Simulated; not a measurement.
# BaNaH: from a guess to a relaxed structure, part 2 of 2

Aim: relax a trial structure of BaNaH and see where it ends.

DFT PBE, scalar-relativistic, plane waves, PAW. The steps go on from the part before.

## (4) Final relaxation

The end of the coarse run is made exact in the group found at a tolerance of 0.06 Å and reduced to its primitive cell.

input.yaml reads:

```yaml
crystal:
  lattice:
    - [4.4281303569, 0.0, 0.0]
    - [0.0, 4.4281303569, 0.0]
    - [0.0, 0.0, 5.1187313981]
  atoms:
    - { symbol: Na, position: [0.5, 0.5, 0.0] }
    - { symbol: Ba, position: [0.0, 0.0, 0.5] }
    - { symbol: H, position: [0.0, 0.0, 0.0] }
basis:
  ecutwfc: 420
kpoints:
  mp_grid: { grid: [8, 8, 8] }
hamiltonian:
  xc: pbe
scf:
  occupations: { method: gaussian, width: 0.02 }
output:
  forces: true
  stress: true
  eigenvalues: true
  write_density: true
  write_potential: true
  elf: true
  volumetric_format: npy
relax:
  adjacent_minimum: "off"
  f_tol: 0.01
  max_steps: 80
  cell: { stress_tol: 0.05 }
```

On the command line:

```
$ dft run input.yaml --threads 1 --pin off --max-ram 2560MiB --backend cpu --events-out ev --progress --plain --runs-dir out
```

Log, cut to the lines that bear on the results:

```text
Warning: RAYON_NUM_THREADS=1 ignored (pool sized by the plan → 1); use --threads N
[...]
Pseudopotentials: kind: paw
Pseudopotential: Na, paw, valence charge 9, recommended cutoff 420 eV (normal), Na.paw
Pseudopotential: Ba, paw, valence charge 10, recommended cutoff 420 eV (normal), Ba.paw
Pseudopotential: H, paw, valence charge 1, recommended cutoff 420 eV (normal), H.paw
Functional definition: PBE
[...]
Crystal: 3 atoms, lattice volume = 100.370 Å³
Basis set: ecut = 420 eV, 1985 PW (Γ), exchange–correlation on 60×60×72 points (8 copies of the dense FFT grid, shifted against one another)
Bands: 14, of which v1, the nominal top of the filled ones, is band 10 counted from 1 (9 counted from 0)
Symmetry: 16 space group operations
Space group: P4/mmm (ITA 123), of the structure as read, at distance tolerance 4.6e-5 Å
k-points: 75 of 512
[...]
--- Stress (GPa, compression-positive) ---
        0.021339       0.000000      -0.000000
        0.000000       0.021339      -0.000000
       -0.000000      -0.000000       0.031900
  P = ⅓ Tr σ = 0.0249 GPa (0.249 kbar)
--- Band table (eV; the first three rows and the last of 75) ---
  k-point 0: bands = ["-48.6133", "-24.4345", "-20.5379", "-20.5379", "-20.5286", "-9.5857", "-9.5857", "-9.4838", "0.0690", "2.8301", "4.8028", "7.5192", "7.7527", "7.7527"]
[...]
--- Relaxed structure (3 steps of the walk, 3 accepted, 1 SCFs on fresh bases) ---
  F+E_penalty+E_count = -7451.94325906 eV   max|allowed force component| = 1.354e-28 eV/Å   (the final SCF, on the basis selected at the relaxed cell)
  cell:  # Å, volume = 101.2377 Å³
    - [4.459271912376008, 0.0, 0.0]
    - [0.0, 4.459271912376008, 0.0]
    - [0.0, 0.0, 5.09113283317014]
  atoms:
    - { symbol: Na, position: [0.49999999999999994, 0.49999999999999994, 0.0] }
    - { symbol: Ba, position: [4.905571182886925e-34, -2.9844855705866366e-35, 0.5] }
    - { symbol: H, position: [-1.9819645874118757e-34, -2.7253959788326734e-35, 0.0] }
```

Run time: 53 s. Hardware: 1 thread of Arm Neoverse N1, shared host; peak memory 0.41 GiB.

The steps of the relaxation:

| step | energy from step 1 (eV/cell) | largest force component (eV/Å) | pressure (GPa) | volume (Å³) |
| --- | --- | --- | --- | --- |
| 1 | 0.0000 | 0.0000 | 0.01 | 100.37 |
| 2 | -0.0002 | 0.0000 | 0.03 | 100.46 |
| 3 | -0.0005 | 0.0000 | 0.02 | 101.24 |
| 4 | -0.0006 | 0.0000 | 0.02 | 101.24 |

Step 1 is the start. Step 4 repeats the geometry before it on a plane-wave basis chosen anew for that cell, so its energy need not be comparable with the rows above.

|  | before | after | change |
| --- | --- | --- | --- |
| a (Å) | 4.428 | 4.459 | +0.7 % |
| b (Å) | 4.428 | 4.459 | +0.7 % |
| c (Å) | 5.119 | 5.091 | -0.5 % |
| volume (Å³/atom) | 33.46 | 33.75 | +0.9 % |
| shortest distance (Å) | 2.559 | 2.546 | -0.5 % |
| space group (0.01 Å) | P4/mmm | P4/mmm | same |

Forces and stress were held to the start's 16 operations: a distortion of lower symmetry was not tested.

Density in a lattice plane of the grid's cell (edges 4.46 and 5.09 Å, at 1.000 of the third edge), which holds Ba and H.

Ten even steps from ' ' (0.01 e/Å³) to '@' (1.76 e/Å³):
```
**==::..                              ..::==
::::....                              ....::
....                                      ..
..                                          
......                                  ....
==----::..                          ..::----
####**==::..                      ..::==**##
**####**==::..                  ..::==**####
::==**##**--..                  ..--**##**==
..::++##**==..                  ..==**##++::
::==**##**--..                  ..--**##**==
**####**==::..                  ..::==**####
####**==::..                      ..::==**##
==----::..                          ..::----
......                                  ....
..                                          
....                                      ..
::::....                              ....::
**==::..                              ..::==
@@**--..                              ..--**
```
Columns run along the first of these edges and rows up along the second, over one cell in 22 and 20 even steps from the bottom left corner. Atoms in the plane (fractional): Ba at (0.00, 0.50), H at (1.00, 0.00).

ELF in the same plane.

Ten even steps from ' ' (0.02) to '@' (1.00):
```
@@@@@@@@@@%%++--..............--++%%@@@@@@@@
@@@@@@@@%%**--::..............::--**%%@@@@@@
****++==--::..        ..        ..::--==++**
::::....                              ....::
====--::..                          ..::--==
%%####**==::                      ::==**####
%%%%%%%%##++::                  ::++##%%%%%%
==++##%%%%##++::              ::++##%%%%##++
    ==##%%%%**--              --**%%%%##==  
    ..**%%%%**--..          ..--**%%%%**..  
    ==##%%%%**--              --**%%%%##==  
==++##%%%%##++::              ::++##%%%%##++
%%%%%%%%##++::                  ::++##%%%%%%
%%####**==::                      ::==**####
====--::..                          ..::--==
::::....                              ....::
****++==--::..        ..        ..::--==++**
@@@@@@@@%%**--::..............::--**%%@@@@@@
@@@@@@@@@@%%++--..............--++%%@@@@@@@@
@@@@@@@@@@%%**--::..........::--**%%@@@@@@@@
```
Columns run along the first of these edges and rows up along the second, over one cell in 22 and 20 even steps from the bottom left corner. Atoms in the plane (fractional): Ba at (0.00, 0.50), H at (1.00, 0.00).

Both are smooth fields of the valence electrons: close to the nuclei they are not physical.

The highest ELF values outside the cores: 1.00 at H; 0.93 between the atoms, 2.5 Å from Na.

## (5) Changing settings: dispersion d3bjatm

input.yaml reads:

```yaml
crystal:
  lattice:
    - [4.4592719124, 0.0, 0.0]
    - [0.0, 4.4592719124, 0.0]
    - [0.0, 0.0, 5.0911328332]
  atoms:
    - { symbol: Na, position: [0.5, 0.5, 0.0] }
    - { symbol: Ba, position: [0.0, 0.0, 0.5] }
    - { symbol: H, position: [0.0, 0.0, 0.0] }
basis:
  ecutwfc: 420
kpoints:
  mp_grid: { grid: [8, 8, 8] }
hamiltonian:
  xc: pbe
  dispersion: d3bjatm
scf:
  occupations: { method: gaussian, width: 0.02 }
output:
  forces: true
  eigenvalues: true
  stress: true
```

On the command line:

```
$ dft run input.yaml --threads 1 --pin off --max-ram 2560MiB --backend cpu --events-out ev --progress --plain --runs-dir out
```

Log, cut to the lines that bear on the results:

```text
Warning: RAYON_NUM_THREADS=1 ignored (pool sized by the plan → 1); use --threads N
[...]
Pseudopotentials: kind: paw
Pseudopotential: Na, paw, valence charge 9, recommended cutoff 420 eV (normal), Na.paw
Pseudopotential: Ba, paw, valence charge 10, recommended cutoff 420 eV (normal), Ba.paw
Pseudopotential: H, paw, valence charge 1, recommended cutoff 420 eV (normal), H.paw
Functional definition: PBE
[...]
Crystal: 3 atoms, lattice volume = 101.238 Å³
Basis set: ecut = 420 eV, 1993 PW (Γ), exchange–correlation on 60×60×72 points (8 copies of the dense FFT grid, shifted against one another)
Bands: 14, of which v1, the nominal top of the filled ones, is band 10 counted from 1 (9 counted from 0)
Symmetry: 16 space group operations
Space group: P4/mmm (ITA 123), of the structure as read, at distance tolerance 4.7e-5 Å
k-points: 75 of 512
[...]
SCF iter   1: F=—  HF=-7452.341853 eV  |F-HF|=—  |Δ(HF+E_count)|=         —  Δρ=3.13e-3  dr2=1.88e-2  ethr=1.77e-3  ⟨swp⟩=8.1  Hψ=7652  notcnv=0
[...]
SCF iter   7: F=-7452.342361 eV  HF=-7452.342361 eV  |F-HF|=1.71e-10  |Δ(HF+E_count)|=   2.37e-8  Δρ=2.12e-6  dr2=7.38e-9  ethr=5.00e-10  ⟨swp⟩=5.7  Hψ=5134  notcnv=0
[...]
SCF converged after 7 iterations
Free energy (F): -7452.342361 eV
[...]
E sigma→0 (E₀):  -7452.342361 eV
Entropy (-TS):   -0.000001 eV (-0.000 meV/atom)
Fermi energy:    4.164262 eV
[...]
--- Forces (eV/Å), atoms counted from 1 ---
  atom   1  Na     0.00000000    -0.00000000     0.00000000
  atom   2  Ba    -0.00000000     0.00000000     0.00000000
  atom   3  H     -0.00000000     0.00000000     0.00000000
[...]
--- Stress (GPa, compression-positive) ---
       -0.571726       0.000000       0.000000
        0.000000      -0.571726       0.000000
        0.000000       0.000000      -0.529603
  P = ⅓ Tr σ = -0.5577 GPa (-5.577 kbar)
--- Band table (eV; the first three rows and the last of 75) ---
  k-point 0: bands = ["-48.6132", "-24.4346", "-20.5378", "-20.5378", "-20.5285", "-9.5858", "-9.5858", "-9.4838", "0.0691", "2.8301", "4.8028", "7.5192", "7.7527", "7.7527"]
[...]
```

It took 12 s on 1 thread of Arm Neoverse N1, shared host; peak memory 0.39 GiB.

```tsv
run	ending	energy change	pressure (GPa)	gap (eV)	force (eV/Å)	cycles	time
step 4	converged	0	0.0	0.00	0.00	-	53 s
variant	converged	-133.0 meV/atom (offset of the dispersion model)	-0.6	0.00	0.00	7	12 s
```

Changing the dispersion term moves the energy by -133.0 meV/atom, and the pressure goes from 0.0 to -0.6 GPa. The dispersion term adds attraction between atoms and pulls the pressure down.

## (6) Relaxing again on a mesh for the new cell

input.yaml reads:

```yaml
crystal:
  lattice:
    - [4.4592719124, 0.0, 0.0]
    - [0.0, 4.4592719124, 0.0]
    - [0.0, 0.0, 5.0911328332]
  atoms:
    - { symbol: Na, position: [0.5, 0.5, 0.0] }
    - { symbol: Ba, position: [0.0, 0.0, 0.5] }
    - { symbol: H, position: [0.0, 0.0, 0.0] }
basis:
  ecutwfc: 420
kpoints:
  mp_grid: { grid: [10, 10, 10] }
hamiltonian:
  xc: pbe
scf:
  occupations: { method: gaussian, width: 0.1 }
output:
  forces: true
  stress: true
  eigenvalues: true
relax:
  adjacent_minimum: "off"
  f_tol: 0.01
  max_steps: 80
  cell: { stress_tol: 0.05 }
```

On the command line:

```
$ dft run input.yaml --threads 1 --pin off --max-ram 2560MiB --backend cpu --events-out ev --progress --plain --runs-dir out
```

Log, cut to the lines that bear on the results:

```text
Warning: RAYON_NUM_THREADS=1 ignored (pool sized by the plan → 1); use --threads N
[...]
Pseudopotentials: kind: paw
Pseudopotential: Na, paw, valence charge 9, recommended cutoff 420 eV (normal), Na.paw
Pseudopotential: Ba, paw, valence charge 10, recommended cutoff 420 eV (normal), Ba.paw
Pseudopotential: H, paw, valence charge 1, recommended cutoff 420 eV (normal), H.paw
Functional definition: PBE
[...]
Crystal: 3 atoms, lattice volume = 101.238 Å³
Basis set: ecut = 420 eV, 1993 PW (Γ), exchange–correlation on 60×60×72 points (8 copies of the dense FFT grid, shifted against one another)
Bands: 14, of which v1, the nominal top of the filled ones, is band 10 counted from 1 (9 counted from 0)
Symmetry: 16 space group operations
Space group: P4/mmm (ITA 123), of the structure as read, at distance tolerance 4.7e-5 Å
k-points: 126 of 1000
[...]
--- Stress (GPa, compression-positive) ---
        0.021041      -0.000000       0.000000
       -0.000000       0.021041       0.000000
        0.000000       0.000000       0.000371
  P = ⅓ Tr σ = 0.0142 GPa (0.142 kbar)
--- Band table (eV; the first three rows and the last of 126) ---
  k-point 0: bands = ["-48.6371", "-24.4508", "-20.5619", "-20.5619", "-20.5516", "-9.6011", "-9.6011", "-9.5018", "0.0547", "2.8195", "4.7920", "7.4972", "7.7333", "7.7333"]
[...]
--- Relaxed structure (2 steps of the walk, 2 accepted, 1 SCFs on fresh bases) ---
  F+E_penalty+E_count = -7451.94325640 eV   max|allowed force component| = 4.211e-30 eV/Å   (the final SCF, on the basis selected at the relaxed cell)
  cell:  # Å, volume = 101.4706 Å³
    - [4.462304461616983, -4.606775019619108e-35, 0.0]
    - [-4.606775019619108e-35, 4.462304461616983, 0.0]
    - [0.0, 0.0, 5.09591101182703]
  atoms:
    - { symbol: Na, position: [0.5, 0.5, 0.0] }
    - { symbol: Ba, position: [-3.936528051466551e-37, 5.623611502095073e-38, 0.49999999999999994] }
    - { symbol: H, position: [7.8730561029331e-37, 5.623611502095073e-38, 0.0] }
```

It took 64 s on 1 thread of Arm Neoverse N1, shared host; peak memory 0.46 GiB.

Relaxation path:

```csv
step,E - E(step 1) (eV/cell),largest force component (eV/Å),pressure (GPa),volume (Å³)
1,0.0000,0.0000,0.05,101.24
2,0.0000,0.0000,0.01,101.47
3,0.0000,0.0000,0.01,101.47
```

Step 1 is the start. Step 3 repeats the geometry before it on a plane-wave basis chosen anew for that cell, so its energy need not be comparable with the rows above.

|  | before | after | change |
| --- | --- | --- | --- |
| a (Å) | 4.459 | 4.462 | +0.1 % |
| b (Å) | 4.459 | 4.462 | +0.1 % |
| c (Å) | 5.091 | 5.096 | +0.1 % |
| volume (Å³/atom) | 33.75 | 33.82 | +0.2 % |
| shortest distance (Å) | 2.546 | 2.548 | +0.1 % |
| space group (0.01 Å) | P4/mmm | P4/mmm | same |

Forces and stress were held to the start's 16 operations: a distortion of lower symmetry was not tested.

## (7) A further run, with the input changed

input.yaml reads:

```yaml
crystal:
  lattice:
    - [4.4623044616, 0.0, 0.0]
    - [0.0, 4.4623044616, 0.0]
    - [0.0, 0.0, 5.0959110118]
  atoms:
    - { symbol: Na, position: [0.5, 0.5, 0.0] }
    - { symbol: Ba, position: [0.0, 0.0, 0.5] }
    - { symbol: H, position: [0.0, 0.0, 0.0] }
basis:
  ecutwfc: 420
kpoints:
  mp_grid: { grid: [10, 10, 10] }
hamiltonian:
  xc: pbe
scf:
  occupations: { method: gaussian, width: 0.1 }
  NELM: 400
  max_iter: 100
output:
  forces: true
  eigenvalues: true
  stress: true
```

On the command line:

```
$ dft run input.yaml --threads 1 --pin off --max-ram 2560MiB --backend cpu --events-out ev --progress --plain --runs-dir out
```

Log:

```text
Error: YAML parse error: error: line 18 column 3: unknown field `NELM`, expected one of max_iter, algorithm, n_extra_bands, self_checks, convergence, lower_state_search, omitted_lower_state_checks, lower_solution_reach, mixing, occupations, eigensolver, initial_density, exx
  --> <input>:18:3
   |
16 | scf:
17 |   occupations: { method: gaussian, width: 0.1 }
18 |   NELM: 400
   |   ^ unknown field `NELM`, expected one of max_iter, algorithm, n_extra_bands, self_checks, convergence, lower_state_search, omitted_lower_state_checks, lower_solution_reach, mixing, occupations, eigensolver, initial_density, exx
19 |   max_iter: 100
20 | output:
   |
```

Run time: 0.04 s. Hardware: 1 thread of Arm Neoverse N1, shared host; peak memory 0.022 GiB.

## (8) Why it ended so

The run ended at the input check. The line that matters: «line 18 column 3: unknown field `NELM`, expected one of max_iter, algorithm, n_extra_bands, self_checks, convergence, ...»

The suspect setting: scf.NELM is 400. The input holds a keyword that this program doesn't have at that place; such names come from other codes or other sections.

Remedy: delete scf.NELM.

## (9) Summary of results

This closing draws on all 2 parts. Changes of volume or cell count from the first structure of part 1.

| quantity | value |
| --- | --- |
| symmetry at the end (tolerance 0.05 Å) | space group P4/mmm (No. 123) |
| conventional cell | a = 4.462 Å, b = 4.462 Å, c = 5.096 Å, α = 90.00°, β = 90.00°, γ = 90.00° |
| volume | 33.82 Å³/atom |
| energy over the elements (uncorrected; H, N, O, F and Cl as molecules) | -0.04 eV/atom |
| gap on the mesh | none (metal) |

**Reading.** The space group P4/mmm (No. 123) is kept, and the volume per atom grows by 54.8 % from the first guess. The formation energy of this structure is too near zero to say whether it is bound against the elements. No finished test with a distortion of lower symmetry is shown, so the end may be a saddle point.
